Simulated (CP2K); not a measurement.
# C2H2AlF (SMILES F[C]1=[CH][AlH]1) at GFN2-xTB

Aim: the energy difference between two shapes of C2H2AlF at GFN2-xTB, from 2 runs. 

The calculation is run with CP2K 2026.2.

4 further runs of the same task are left out: 1 that didn't finish, 3 set aside as unsound or not needed.

**1. The system as given**

The species is C2H2AlF (6 atoms), meant as a singlet with charge 0. As SMILES, `F[C]1=[CH][AlH]1`. The shape comes from GFN2-xTB, which is rough for such elements, and wasn't checked as a minimum.

Bond lengths: F1–C2 1.359 Å, C2–C3 1.388 Å, C2–Al4 1.944 Å, C3–Al4 1.935 Å, C3–H5 1.086 Å, Al4–H6 1.561 Å. Angles: F1–C2–C3 121.5°, F1–C2–Al4 169.8°, C3–C2–Al4 68.7°, C2–C3–Al4 69.4°, C2–Al4–C3 41.9°, C2–C3–H5 126.3°, Al4–C3–H5 164.3°, C2–Al4–H6 158.2°, C3–Al4–H6 159.9°.

**2. Energy and forces at GFN2-xTB**

Input file molecule.pdb:

```
HETATM    1 F    MOL A   1       0.034  -1.993   0.897  1.00  0.00           F
HETATM    2 C    MOL A   1      -0.179  -0.766   0.354  1.00  0.00           C
HETATM    3 C    MOL A   1       0.875   0.043  -0.047  1.00  0.00           C
HETATM    4 Al   MOL A   1      -0.819   0.914  -0.385  1.00  0.00          AL
HETATM    5 H    MOL A   1       1.932  -0.197   0.022  1.00  0.00           H
HETATM    6 H    MOL A   1      -1.843   2.000  -0.841  1.00  0.00           H
END
```

Input file calc.inp:

```
&GLOBAL
   PROJECT_NAME calc
   RUN_TYPE ENERGY_FORCE
   PRINT_LEVEL MEDIUM
&END GLOBAL

&FORCE_EVAL
   METHOD QS
   &DFT
      &QS
         METHOD XTB
         EPS_DEFAULT 1.0E-10
         &XTB
            GFN_TYPE TBLITE
            &TBLITE
               METHOD GFN2
            &END TBLITE
            CHECK_ATOMIC_CHARGES F
         &END XTB
      &END QS
      &POISSON
         PERIODIC NONE
         POISSON_SOLVER ANALYTIC
      &END POISSON
      &SCF
         SCF_GUESS ATOMIC
         EPS_SCF 1.0E-07
         MAX_SCF 150
         ADDED_MOS 4
         &DIAGONALIZATION
            ALGORITHM STANDARD
         &END DIAGONALIZATION
         &MIXING
            METHOD DIRECT_P_MIXING
            ALPHA 0.4
         &END MIXING
      &END SCF
      &PRINT
         &MOMENTS
            PERIODIC F
            REFERENCE COM
            MAX_MOMENT 1
         &END MOMENTS
         &MO ON
            ENERGIES T
            OCCUPATION_NUMBERS T
            NDIGITS 6
            &EACH
               QS_SCF 0
            &END EACH
            ADD_LAST NUMERIC
         &END MO
         &HIRSHFELD OFF
         &END HIRSHFELD
      &END PRINT
   &END DFT
   &SUBSYS
      &CELL
         ABC 11.8 12 9.7
         PERIODIC NONE
      &END CELL
      &TOPOLOGY
         COORD_FILE_NAME molecule.pdb
         COORD_FILE_FORMAT PDB
         CONN_FILE_FORMAT OFF
         &CENTER_COORDINATES
         &END CENTER_COORDINATES
      &END TOPOLOGY
   &END SUBSYS
   &PRINT
      &FORCES ON
      &END FORCES
   &END PRINT
&END FORCE_EVAL
```

Command:

```console
$ OMP_NUM_THREADS=1 cp2k.psmp calc.inp > calc.out
```

Output:

```text
CP2K| version string:                                       CP2K version 2026.2
[...]
 GLOBAL| Method name                                                        CP2K
[...]
 GLOBAL| Run type                                                   ENERGY_FORCE
[...]
                             - Atoms:                                          6
[...]
                             - Spherical basis functions:                     23
[...]
 Number of electrons:                                                         20
[...]
  *** SCF run converged in    30 steps ***
[...]
  Fermi energy:                                                -0.32289987526219
[...]
 TB_DIPOLE| Moment [Debye]         -1.26298550       3.06387528      -1.34037613
 TB_DIPOLE| Derivative [a.u.]       0.00000000       0.00000000       0.00000000
[...]
 ENERGY| Total FORCE_EVAL ( QS ) energy [hartree]            -10.968235880042160
 FORCES| Atomic forces [hartree/bohr]
 FORCES|   Atom     x               y               z               |f|
 FORCES|      1  1.04470787E-04 -7.33418254E-05  9.04144079E-05   1.56422293E-04
 FORCES|      2 -4.02273066E-04 -1.55630889E-04 -2.73387505E-05   4.32194401E-04
 FORCES|      3 -2.10962174E-04  9.96028684E-05 -1.72702899E-04   2.90262057E-04
 FORCES|      4  4.62203395E-05  1.07664436E-04  1.03601249E-04   1.56400669E-04
 FORCES|      5  4.22230953E-04  3.87325027E-05  4.18316168E-05   4.26062283E-04
 FORCES|      6  4.03131601E-05 -1.70270925E-05 -3.58056243E-05   5.65430410E-05
 FORCES| Sum    -8.67836076E-17  6.93211764E-18 -8.84505685E-17
 FORCES| Total atomic force                                       1.24108629E-16
[...]
```

Wall time 0.46 s (1 thread of Arm Neoverse N1, shared host); peak memory 0.14 GiB.

**3. The distorted shape at the same level**

Input file molecule.pdb:

```
HETATM    1 F    MOL A   1       0.054  -2.051   1.016  1.00  0.00           F
HETATM    2 C    MOL A   1      -0.170  -0.789   0.357  1.00  0.00           C
HETATM    3 C    MOL A   1       0.785   0.039   0.017  1.00  0.00           C
HETATM    4 Al   MOL A   1      -0.806   0.971  -0.281  1.00  0.00          AL
HETATM    5 H    MOL A   1       2.043  -0.158   0.023  1.00  0.00           H
HETATM    6 H    MOL A   1      -1.869   1.923  -0.875  1.00  0.00           H
END
```

Input file mol.inp:

```
&GLOBAL
 PROJECT mol
 RUN_TYPE ENERGY_FORCE
 PRINT_LEVEL MEDIUM
&END

&FORCE_EVAL
 METHOD QS
 &DFT
  &QS
   METHOD XTB
   EPS_DEFAULT 1.0E-10
   &XTB
    GFN_TYPE TBLITE
    &TBLITE
     METHOD GFN2
    &END
    CHECK_ATOMIC_CHARGES F
   &END
  &END
  &POISSON
   PERIODIC NONE
   POISSON_SOLVER ANALYTIC
  &END
  &SCF
   SCF_GUESS ATOMIC
   EPS_SCF 1.0E-07
   MAX_SCF 150
   ADDED_MOS 4
   &DIAGONALIZATION
    ALGORITHM STANDARD
   &END
   &MIXING
    METHOD DIRECT_P_MIXING
    ALPHA 0.4
   &END
  &END
  &PRINT
   &MOMENTS
    PERIODIC F
    REFERENCE COM
    MAX_MOMENT 1
   &END
   &MO ON
    ENERGIES T
    OCCUPATION_NUMBERS T
    NDIGITS 6
    &EACH
     QS_SCF 0
    &END
    ADD_LAST NUMERIC
   &END
   &HIRSHFELD OFF
   &END
  &END
 &END
 &SUBSYS
  &CELL
   ABC 11.9 12 9.9
   PERIODIC NONE
  &END
  &TOPOLOGY
   COORD_FILE_NAME molecule.pdb
   COORD_FILE_FORMAT PDB
   CONN_FILE_FORMAT OFF
   &CENTER_COORDINATES
   &END
  &END
 &END
 &PRINT
  &FORCES ON
  &END
 &END
&END
```

Command:

```console
$ OMP_NUM_THREADS=1 cp2k.psmp -i mol.inp -o mol.out
```

Output:

```text
CP2K| version string:                                       CP2K version 2026.2
[...]
 GLOBAL| Method name                                                        CP2K
[...]
 GLOBAL| Run type                                                   ENERGY_FORCE
[...]
                             - Atoms:                                          6
[...]
                             - Spherical basis functions:                     23
[...]
 Number of electrons:                                                         20
[...]
  *** SCF run converged in    30 steps ***
[...]
  Fermi energy:                                                -0.33517851514888
[...]
 TB_DIPOLE| Moment [Debye]         -1.57525922       3.85982205      -1.61141382
 TB_DIPOLE| Derivative [a.u.]       0.00000000       0.00000000       0.00000000
[...]
 ENERGY| Total FORCE_EVAL ( QS ) energy [hartree]            -10.943826117758309
 FORCES| Atomic forces [hartree/bohr]
 FORCES|   Atom     x               y               z               |f|
 FORCES|      1 -1.00215897E-03  2.58623591E-02 -1.95137627E-02   3.24137760E-02
 FORCES|      2 -5.20898300E-02 -5.41224308E-02  3.91431013E-02   8.47040157E-02
 FORCES|      3  1.31777354E-01  1.78845471E-02 -1.71074882E-02   1.34081297E-01
 FORCES|      4 -2.18821342E-02 -1.91152823E-03 -7.82348596E-03   2.33171326E-02
 FORCES|      5 -5.64737864E-02  8.21126406E-03  3.19649129E-03   5.71570728E-02
 FORCES|      6 -3.29444141E-04  4.07578877E-03  2.10514431E-03   4.59915428E-03
 FORCES| Sum    -1.06685494E-16  3.46944695E-18 -4.33680869E-19
 FORCES| Total atomic force                                       1.06742774E-16
[...]
```

Wall time 0.5 s (1 thread of Arm Neoverse N1, shared host); peak memory 0.14 GiB.

**4. Results**

Level: GFN2-xTB.

| quantity | value |
| --- | --- |
| first shape: total energy | -10.96824 Eh |
| first shape: dipole moment (from atomic charges alone) | 3.57 D |
| first shape: HOMO energy | -9.98 eV |
| first shape: LUMO energy | -7.89 eV |
| first shape: HOMO–LUMO gap | 2.09 eV |
| first shape: largest force on an atom | 0.022 eV/Å |
| distorted shape: total energy | -10.94383 Eh |
| distorted shape: dipole moment (from atomic charges alone) | 4.47 D |
| distorted shape: HOMO energy | -9.94 eV |
| distorted shape: LUMO energy | -8.31 eV |
| distorted shape: HOMO–LUMO gap | 1.63 eV |
| distorted shape: largest force on an atom | 6.895 eV/Å |
| energy change with the atoms displaced | 0.664 eV |

What this shows: With the atoms displaced the energy rises by 0.66 eV (15.3 kcal/mol). The dipole (first shape) comes from point charges on the atoms alone, without atomic dipoles, so it is partial. The dipole (distorted shape) comes from point charges on the atoms alone, without atomic dipoles, so it is partial.
